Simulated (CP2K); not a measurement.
# GFN0-xTB run of C2H5AlSi (SMILES C#C[SiH2][AlH2])

What is the energy difference between two shapes of C2H5AlSi at GFN0-xTB? 

The calculation is run with CP2K 2026.2.

3 further runs of the same task are left out: 1 that didn't finish, 2 set aside as unsound or not needed.

### Step 1. The system as given

C2H5AlSi has 9 atoms, charge 0, and is taken as a singlet. As SMILES, `C#C[SiH2][AlH2]`. Geometry: a GFN2-xTB relaxation, a rough one for these elements and not checked as a minimum.

Bond lengths: C1–C2 1.203 Å, C2–Si3 1.864 Å, Si3–Al4 2.429 Å, C1–H5 1.053 Å, Si3–H6 1.489 Å, Si3–H7 1.488 Å, Al4–H8 1.566 Å, Al4–H9 1.567 Å. Some angles: C1–C2–Si3 177.4°, C2–Si3–Al4 110.8°, C2–C1–H5 179.0°, C2–Si3–H6 103.7°, C2–Si3–H7 103.4°, Al4–Si3–H6 114.5°, Al4–Si3–H7 118.2°, Si3–Al4–H8 126.6°, Si3–Al4–H9 124.7°, H6–Si3–H7 104.8°.

### Step 2. Energy and forces at GFN0-xTB

molecule.pdb reads:

```
HETATM    1 C    MOL A   1       0.380   1.142  -2.304  1.00  0.00           C
HETATM    2 C    MOL A   1       0.505   0.842  -1.146  1.00  0.00           C
HETATM    3 Si   MOL A   1       0.657   0.304   0.632  1.00  0.00          SI
HETATM    4 Al   MOL A   1      -1.055  -1.327   1.188  1.00  0.00          AL
HETATM    5 H    MOL A   1       0.284   1.418  -3.316  1.00  0.00           H
HETATM    6 H    MOL A   1       0.566   1.579   1.395  1.00  0.00           H
HETATM    7 H    MOL A   1       2.083  -0.106   0.747  1.00  0.00           H
HETATM    8 H    MOL A   1      -1.270  -2.723   0.512  1.00  0.00           H
HETATM    9 H    MOL A   1      -2.150  -1.130   2.292  1.00  0.00           H
END
```

run.inp reads:

```
&FORCE_EVAL
  METHOD QS
  &DFT
    &QS
      METHOD XTB
      EPS_DEFAULT 1.0E-10
      &XTB
        GFN_TYPE 0
        CHECK_ATOMIC_CHARGES F
      &END XTB
    &END QS
    &POISSON
      PERIODIC NONE
      POISSON_SOLVER ANALYTIC
    &END POISSON
    &SCF
      SCF_GUESS ATOMIC
      EPS_SCF 1.0E-06
      MAX_SCF 150
      ADDED_MOS 8
      &DIAGONALIZATION
        ALGORITHM STANDARD
      &END DIAGONALIZATION
      &MIXING
        METHOD DIRECT_P_MIXING
        ALPHA 0.4
      &END MIXING
      &SMEAR ON
        METHOD FERMI_DIRAC
        ELECTRONIC_TEMPERATURE [K] 300
      &END SMEAR
    &END SCF
    &PRINT
      &MOMENTS
        PERIODIC F
        REFERENCE COM
        MAX_MOMENT 1
      &END MOMENTS
      &MO ON
        ENERGIES T
        OCCUPATION_NUMBERS T
        NDIGITS 6
        &EACH
          QS_SCF 0
        &END EACH
        ADD_LAST NUMERIC
      &END MO
      &HIRSHFELD OFF
      &END HIRSHFELD
    &END PRINT
  &END DFT
  &SUBSYS
    &CELL
      ABC 14.2 14.3 15.6
      PERIODIC NONE
    &END CELL
    &TOPOLOGY
      COORD_FILE_NAME molecule.pdb
      COORD_FILE_FORMAT PDB
      CONN_FILE_FORMAT OFF
      &CENTER_COORDINATES
      &END CENTER_COORDINATES
    &END TOPOLOGY
  &END SUBSYS
  &PRINT
    &FORCES ON
    &END FORCES
  &END PRINT
&END FORCE_EVAL
&GLOBAL
  PROJECT_NAME run
  RUN_TYPE ENERGY_FORCE
  PRINT_LEVEL MEDIUM
&END GLOBAL
```

On the command line:

```
$ OMP_NUM_THREADS=1 cp2k.psmp run.inp > run.out
```

The log of the run:

```text
CP2K| version string:                                       CP2K version 2026.2
[...]
 GLOBAL| Method name                                                        CP2K
[...]
 GLOBAL| Run type                                                   ENERGY_FORCE
[...]
                             - Atoms:                                          9
[...]
                             - Spherical basis functions:                     36
[...]
 Number of electrons:                                                         20
[...]
  Fermi energy:                                                -0.31346556203951
[...]
 TB_DIPOLE| Moment [Debye]          0.59465042       0.14098933       0.47403921
 TB_DIPOLE| Derivative [a.u.]       0.00000000       0.00000000       0.00000000
[...]
 ENERGY| Total FORCE_EVAL ( QS ) energy [hartree]            -10.153743408461825
 FORCES| Atomic forces [hartree/bohr]
 FORCES|   Atom     x               y               z               |f|
 FORCES|      1 -3.14514571E-04  9.22223854E-04 -3.69607522E-03   3.82235376E-03
 FORCES|      2  3.86465191E-03 -9.11238911E-04  1.16394231E-02   1.22980511E-02
 FORCES|      3 -6.66262715E-03 -9.15573249E-03  8.99769200E-03   1.44629354E-02
 FORCES|      4  1.19091589E-02  1.02659262E-02 -3.15634900E-03   1.60368278E-02
 FORCES|      5 -1.24474528E-03  2.14909855E-03 -8.61595132E-03   8.96675150E-03
 FORCES|      6  2.99795252E-03 -3.27249564E-03 -4.59569133E-03   6.38884385E-03
 FORCES|      7 -5.02670343E-03  4.61663631E-03 -1.75700166E-03   7.04756220E-03
 FORCES|      8 -3.36019238E-03 -1.33917608E-03  1.87323471E-03   4.07348668E-03
 FORCES|      9 -2.16298049E-03 -3.27524181E-03 -6.89281299E-04   3.98507243E-03
 FORCES| Sum     2.42861287E-17  8.67361738E-18  7.42678488E-17
 FORCES| Total atomic force                                       7.86178164E-17
[...]
```

It took 0.4 s on 1 thread of Arm Neoverse N1, shared host; peak memory 0.14 GiB.

### Step 3. The distorted shape at the same level

molecule.pdb reads:

```
HETATM    1 C    MOL A   1       0.292   1.220  -2.290  1.00  0.00           C
HETATM    2 C    MOL A   1       0.472   0.864  -1.118  1.00  0.00           C
HETATM    3 Si   MOL A   1       0.607   0.325   0.718  1.00  0.00          SI
HETATM    4 Al   MOL A   1      -1.183  -1.261   1.208  1.00  0.00          AL
HETATM    5 H    MOL A   1       0.326   1.408  -3.253  1.00  0.00           H
HETATM    6 H    MOL A   1       0.598   1.529   1.444  1.00  0.00           H
HETATM    7 H    MOL A   1       2.105  -0.102   0.753  1.00  0.00           H
HETATM    8 H    MOL A   1      -1.265  -2.711   0.541  1.00  0.00           H
HETATM    9 H    MOL A   1      -2.225  -1.082   2.215  1.00  0.00           H
END
```

molecule.inp reads:

```
&GLOBAL
  PROJECT molecule
  RUN_TYPE ENERGY_FORCE
  PRINT_LEVEL MEDIUM
&END GLOBAL

&FORCE_EVAL
  METHOD Quickstep
  &DFT
    CHARGE 0
    MULTIPLICITY 1
    # Quickstep
    &QS
      METHOD XTB
      EPS_DEFAULT 1.0E-10
      &XTB
        GFN_TYPE 0
        CHECK_ATOMIC_CHARGES F
      &END XTB
    &END QS
    # cluster boundary conditions
    &POISSON
      PERIODIC NONE
      POISSON_SOLVER ANALYTIC
    &END POISSON
    &SCF
      SCF_GUESS ATOMIC
      EPS_SCF 1.0E-06
      MAX_SCF 150
      ADDED_MOS 8
      &DIAGONALIZATION
        ALGORITHM STANDARD
      &END DIAGONALIZATION
      &MIXING
        METHOD DIRECT_P_MIXING
        ALPHA 0.4
      &END MIXING
      &SMEAR ON
        METHOD FERMI_DIRAC
        ELECTRONIC_TEMPERATURE [K] 300
      &END SMEAR
    &END SCF
    # extra output
    &PRINT
      &MOMENTS
        PERIODIC F
        REFERENCE COM
        MAX_MOMENT 1
      &END MOMENTS
      &MO ON
        ENERGIES T
        OCCUPATION_NUMBERS T
        NDIGITS 6
        &EACH
          QS_SCF 0
        &END EACH
        ADD_LAST NUMERIC
      &END MO
      &HIRSHFELD OFF
      &END HIRSHFELD
    &END PRINT
  &END DFT
  &SUBSYS
    # box in angstrom
    &CELL
      ABC [angstrom] 14.3 14.2 15.5
      PERIODIC NONE
    &END CELL
    &TOPOLOGY
      COORD_FILE_NAME molecule.pdb
      COORD_FILE_FORMAT PDB
      CONN_FILE_FORMAT OFF
      &CENTER_COORDINATES
      &END CENTER_COORDINATES
    &END TOPOLOGY
  &END SUBSYS
  &PRINT
    &FORCES ON
    &END FORCES
  &END PRINT
&END FORCE_EVAL
```

On the command line:

```
$ OMP_NUM_THREADS=1 cp2k.psmp -i molecule.inp -o molecule.out
```

The log of the run:

```text
CP2K| version string:                                       CP2K version 2026.2
[...]
 GLOBAL| Method name                                                        CP2K
[...]
 GLOBAL| Run type                                                   ENERGY_FORCE
[...]
                             - Atoms:                                          9
[...]
                             - Spherical basis functions:                     36
[...]
 Number of electrons:                                                         20
[...]
  Fermi energy:                                                -0.31825565040218
[...]
 TB_DIPOLE| Moment [Debye]         -0.61993581       0.23880351       1.45065783
 TB_DIPOLE| Derivative [a.u.]       0.00000000       0.00000000       0.00000000
[...]
 ENERGY| Total FORCE_EVAL ( QS ) energy [hartree]            -10.140031670622566
 FORCES| Atomic forces [hartree/bohr]
 FORCES|   Atom     x               y               z               |f|
 FORCES|      1  1.08895349E-02 -3.33407552E-02  1.21956726E-01   1.26900083E-01
 FORCES|      2 -5.01458917E-03  1.47302897E-02 -3.37679890E-02   3.71807023E-02
 FORCES|      3  1.65123283E-03 -2.96212645E-02 -1.38624646E-02   3.27462029E-02
 FORCES|      4  3.15539096E-02  2.43826377E-03 -2.02295262E-02   3.75609913E-02
 FORCES|      5 -1.93751832E-03  1.79932895E-02 -7.86109102E-02   8.06671411E-02
 FORCES|      6  2.56007225E-03  1.79980836E-02  7.24234320E-03   1.95687638E-02
 FORCES|      7 -1.70907447E-02  6.31117527E-03 -1.52533956E-03   1.82825367E-02
 FORCES|      8 -3.26888026E-03  4.08483052E-03  3.78100675E-03   6.45503141E-03
 FORCES|      9 -1.93430172E-02 -5.93912620E-04  1.50161532E-02   2.44946913E-02
 FORCES| Sum     4.85722573E-17  3.72965547E-17  5.27355937E-16
 FORCES| Total atomic force                                       5.30899784E-16
[...]
```

Run time: 0.4 s. Hardware: 1 thread of Arm Neoverse N1, shared host; peak memory 0.14 GiB.

### Step 4. Results

At GFN0-xTB:

| quantity | value |
| --- | --- |
| first shape: total energy | -10.15374 Eh |
| first shape: dipole moment (from atomic charges alone) | 0.77 D |
| first shape: HOMO energy | -10.74 eV |
| first shape: LUMO energy | -7.63 eV |
| first shape: HOMO–LUMO gap | 3.10 eV |
| first shape: dispersion energy | -6.16 kJ/mol |
| first shape: largest force on an atom | 0.825 eV/Å |
| distorted shape: total energy | -10.14003 Eh |
| distorted shape: dipole moment (from atomic charges alone) | 1.60 D |
| distorted shape: HOMO energy | -10.72 eV |
| distorted shape: LUMO energy | -7.76 eV |
| distorted shape: HOMO–LUMO gap | 2.95 eV |
| distorted shape: dispersion energy | -6.16 kJ/mol |
| distorted shape: largest force on an atom | 6.525 eV/Å |
| energy change with the atoms displaced | 0.373 eV |

**Reading.** With the atoms displaced the energy rises by 0.37 eV (36.0 kJ/mol). The first shape isn't relaxed at this level, so the change isn't measured from a minimum. The largest force (first shape) is 0.82 eV/Å: the shape isn't a stationary point for this species at this level. The dipole (first shape) comes from point charges on the atoms alone, without atomic dipoles, so it is partial. The dipole (distorted shape) comes from point charges on the atoms alone, without atomic dipoles, so it is partial.
